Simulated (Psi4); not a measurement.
**TiHCl3O (SMILES Cl[Ti](Cl)(Cl)O): M06-L/def2-SVP**

What is the vertical singlet–triplet gap of TiHCl3O at M06-L/def2-SVP? 

Program for the calculation: Psi4 1.11.

14 further runs of the same task are left out: 12 that didn't finish, 2 set aside as unsound or not needed.

## Step 1: The system as given

TiHCl3O has 6 atoms, charge 0, and is taken as a singlet. SMILES: `Cl[Ti](Cl)(Cl)O`. The shape is that of a PBE0-D4/def2-TZVP optimisation.

Bond lengths: Cl1–Ti2 2.179 Å, Ti2–Cl3 2.179 Å, Ti2–Cl4 2.180 Å, Ti2–O5 1.745 Å, O5–H6 0.958 Å. Angles: Cl1–Ti2–Cl3 108.5°, Cl1–Ti2–Cl4 110.3°, Cl1–Ti2–O5 109.1°, Cl3–Ti2–Cl4 110.3°, Cl3–Ti2–O5 109.1°, Cl4–Ti2–O5 109.5°, Ti2–O5–H6 146.9°.

## Step 2: A single-point energy at M06-L/def2-SVP

job.inp reads:

```
memory 2200 MB

molecule mol {
  0 1
  Cl    -1.629250    -0.831330     1.360800
  Ti    -0.080580    -0.347470    -0.093680
  Cl     1.757320    -1.362960     0.488070
  Cl    -0.693400    -0.978720    -2.087950
  O      0.191890     1.375840    -0.087440
  H      0.454040     2.144630     0.420190
  symmetry c1
  no_reorient
  no_com
}

set basis def2-SVP
set puream true
set e_convergence 1e-09
set d_convergence 1e-08
set scf_type pk
set dft_radial_points 99
set dft_spherical_points 590

energy_value, wavefunction = energy("m06-l", return_wfn=True)
oeprop(wavefunction, "MAYER_INDICES", "QUADRUPOLE", "WIBERG_LOWDIN_INDICES")
```

The run is started by

```sh
psi4 -i job.inp -o job.out -n 1
```

job.out:

```text
[...]
  Running in c1 symmetry.
[...]
  Nuclear repulsion =  537.727169234765938
[...]
  Multiplicity = 1
[...]
  Nalpha       = 41
  Nbeta        = 41
[...]
    Number of basis functions: 104
[...]
   @RKS iter   1: -2305.20453043780572   -3.51175e-01   8.70663e-03 ADIIS/DIIS
[...]
   @RKS iter  15: -2305.56102766000686   -5.00222e-12   2.17693e-09 DIIS
[...]
    Orbital Energies [Eh]
    ---------------------
    Doubly Occupied:
       1A   -178.538072     2A   -101.144769     3A   -101.144585
       4A   -101.142151     5A    -19.933501     6A    -19.023605
       7A    -16.593559     8A    -16.593064     9A    -16.592921
      10A     -9.415463    11A     -9.415289    12A     -9.412863
      13A     -7.123195    14A     -7.123025    15A     -7.120693
      16A     -7.120252    17A     -7.120083    18A     -7.119958
      19A     -7.119777    20A     -7.117719    21A     -7.117197
      22A     -2.435689    23A     -1.541485    24A     -1.535475
      25A     -1.535039    26A     -0.980456    27A     -0.784137
      28A     -0.777191    29A     -0.775372    30A     -0.513442
      31A     -0.368602    32A     -0.367084    33A     -0.365351
      34A     -0.354617    35A     -0.353562    36A     -0.335556
[...]
  @RKS Final Energy: -2305.56102766000686
   => Energetics <=
    Nuclear Repulsion Energy =            537.7271692347659382
    One-Electron Energy =               -4246.0883431340280367
    Two-Electron Energy =                1538.6676164160628559
    DFT Exchange-Correlation Energy =    -135.8674701768072168
    Empirical Dispersion Energy =           0.0000000000000000
    VV10 Nonlocal Energy =                  0.0000000000000000
    Total Energy =                      -2305.5610276600068573
[...]
 Multipole Moments:
 ------------------------------------------------------------------------------------
     Multipole            Electronic (a.u.)      Nuclear  (a.u.)        Total (a.u.)
 ------------------------------------------------------------------------------------
 L = 1.  Multiply by 2.5417464519 to convert [e a0] to [Debye]
 Dipole X            :         18.0113212          -17.7524841            0.2588372
 Dipole Y            :         92.5473242          -91.5272975            1.0200267
 Dipole Z            :         12.4534251          -12.1030344            0.3503907
 Magnitude           :                                                    1.1091550
 L = 2.  Multiply by 1.3450342976 to convert [e a0^2] to [Debye ang]
 Quadrupole XX       :       -426.3549966          380.1110379          -46.2439587
 Quadrupole XY       :          9.9982455           -8.7610650            1.2371806
[...]
```

Run time: 44 s. Hardware: 1 thread of Intel Xeon Platinum 8259CL at 2.50GHz (Skylake/Cascade Lake), shared host; peak memory 1 GiB.

## Step 3: The triplet: energy and forces at UM06-L/def2-SVP

job.py reads:

```python
import psi4

psi4.set_memory(2200000000)
psi4.set_num_threads(1)
psi4.set_output_file('run.log', False)

geom = psi4.geometry("""
0 3
Cl
Ti 1 2.178993
Cl 2 2.178883 1 108.52943
Cl 2 2.17971 3 110.27077 1 -120.8943
O 2 1.744728 3 109.12654 1 118.83634
H 5 0.957836 2 146.86831 3 -58.12783
units angstrom
symmetry c1
""")

options = {'reference': 'uks', 'puream': True, 'e_convergence': 1e-09, 'd_convergence': 1e-08, 'scf_type': 'pk', 'dft_radial_points': 99, 'dft_spherical_points': 590, 'maxiter': 100}
psi4.set_options(options)

E, wfn = psi4.gradient("m06-l/def2-SVP", return_wfn=True)
psi4.oeprop(wfn, "MULLIKEN_CHARGES", "LOWDIN_CHARGES", "DIPOLE")
print('gradient / Eh bohr^-1')
print(E.np.round(6))
print(f'energy = {wfn.energy():.10f} Eh')
```

The run is started by

```sh
python job.py
```

run.log (excerpt; [...] marks lines left out):

```text
[...]
  Running in c1 symmetry.
[...]
  Nuclear repulsion =  537.727189304694207
[...]
  Multiplicity = 3
[...]
  Nalpha       = 42
  Nbeta        = 40
[...]
    Number of basis functions: 104
[...]
   @UKS iter   1: -2305.11155729248230   -2.60253e-01   7.89655e-03 ADIIS/DIIS
[...]
   @UKS iter  43: -2305.40252032231638   -2.72848e-12   8.13274e-09 DIIS
[...]
   @S^2 Observed:                2.002519284E+00
[...]
  @UKS Final Energy: -2305.40252032231638
   => Energetics <=
    Nuclear Repulsion Energy =            537.7271893046942068
    One-Electron Energy =               -4247.9631814680851676
    Two-Electron Energy =                1540.8118509689475104
    DFT Exchange-Correlation Energy =    -135.9783791278726142
    Empirical Dispersion Energy =           0.0000000000000000
    VV10 Nonlocal Energy =                  0.0000000000000000
    Total Energy =                      -2305.4025203223163771
[...]
  -Total Gradient:
     Atom            X                  Y                   Z
    ------   -----------------  -----------------  -----------------
       1        0.000264147500     0.004202741911     0.043868175967
       2       -0.006233635146    -0.018095652580    -0.008045954064
       3       -0.000508085113     0.044261228629    -0.011581498239
       4       -0.031785721695    -0.014110438509    -0.011870800625
       5        0.031585418699    -0.016754196752    -0.012509729044
       6        0.006633812507     0.000537534656     0.000075655442
[...]
 Multipole Moments:
 ------------------------------------------------------------------------------------
     Multipole            Electronic (a.u.)      Nuclear  (a.u.)        Total (a.u.)
 ------------------------------------------------------------------------------------
 L = 1.  Multiply by 2.5417464519 to convert [e a0] to [Debye]
 Dipole X            :          1.7883985           -2.6969168           -0.9085183
 Dipole Y            :         -0.8998987            0.9690992            0.0692005
 Dipole Z            :         -0.6405560            0.7100349            0.0694789
 Magnitude           :                                                    0.9137951
[...]
  Mulliken Charges: (a.u.)
   Center  Symbol    Alpha    Beta     Spin     Total
       1    CL     8.78055  8.42472  0.35582 -0.20527
       2    TI    11.00191 10.12229  0.87962  0.87580
       3    CL     8.78713  8.40890  0.37823 -0.19603
[...]
```

Standard output:

```text
gradient / Eh bohr^-1
[[ 2.6400e-04  4.2030e-03  4.3868e-02]
 [-6.2340e-03 -1.8096e-02 -8.0460e-03]
 [-5.0800e-04  4.4261e-02 -1.1581e-02]
 [-3.1786e-02 -1.4110e-02 -1.1871e-02]
 [ 3.1585e-02 -1.6754e-02 -1.2510e-02]
 [ 6.6340e-03  5.3800e-04  7.6000e-05]]
energy = -2305.4025203223 Eh
```

Run time: 2.9 min. Hardware: 1 thread of Intel Xeon Platinum 8259CL at 2.50GHz (Skylake/Cascade Lake), shared host; peak memory 1 GiB.

## Step 4: Results

Level: M06-L/def2-SVP.

| quantity | value |
| --- | --- |
| singlet: total energy | -2305.56103 Eh |
| singlet: dipole moment | 2.82 D |
| singlet: HOMO energy | -8.17 eV |
| singlet: LUMO energy | -4.15 eV |
| singlet: HOMO–LUMO gap | 4.02 eV |
| triplet: total energy | -2305.40252 Eh |
| triplet: dipole moment | 2.32 D |
| triplet: HOMO energy (highest over α and β) | -3.44 eV |
| triplet: ⟨S²⟩ | 2.003 |
| triplet: largest force on an atom | 2.353 eV/Å |
| vertical energy of the triplet above the singlet | 4.313 eV |

At this shape the triplet lies 4.31 eV (416 kJ/mol) above the singlet. Mulliken charges (triplet) run from -0.45 on O5 to +0.88 on Ti2; they depend strongly on the basis.
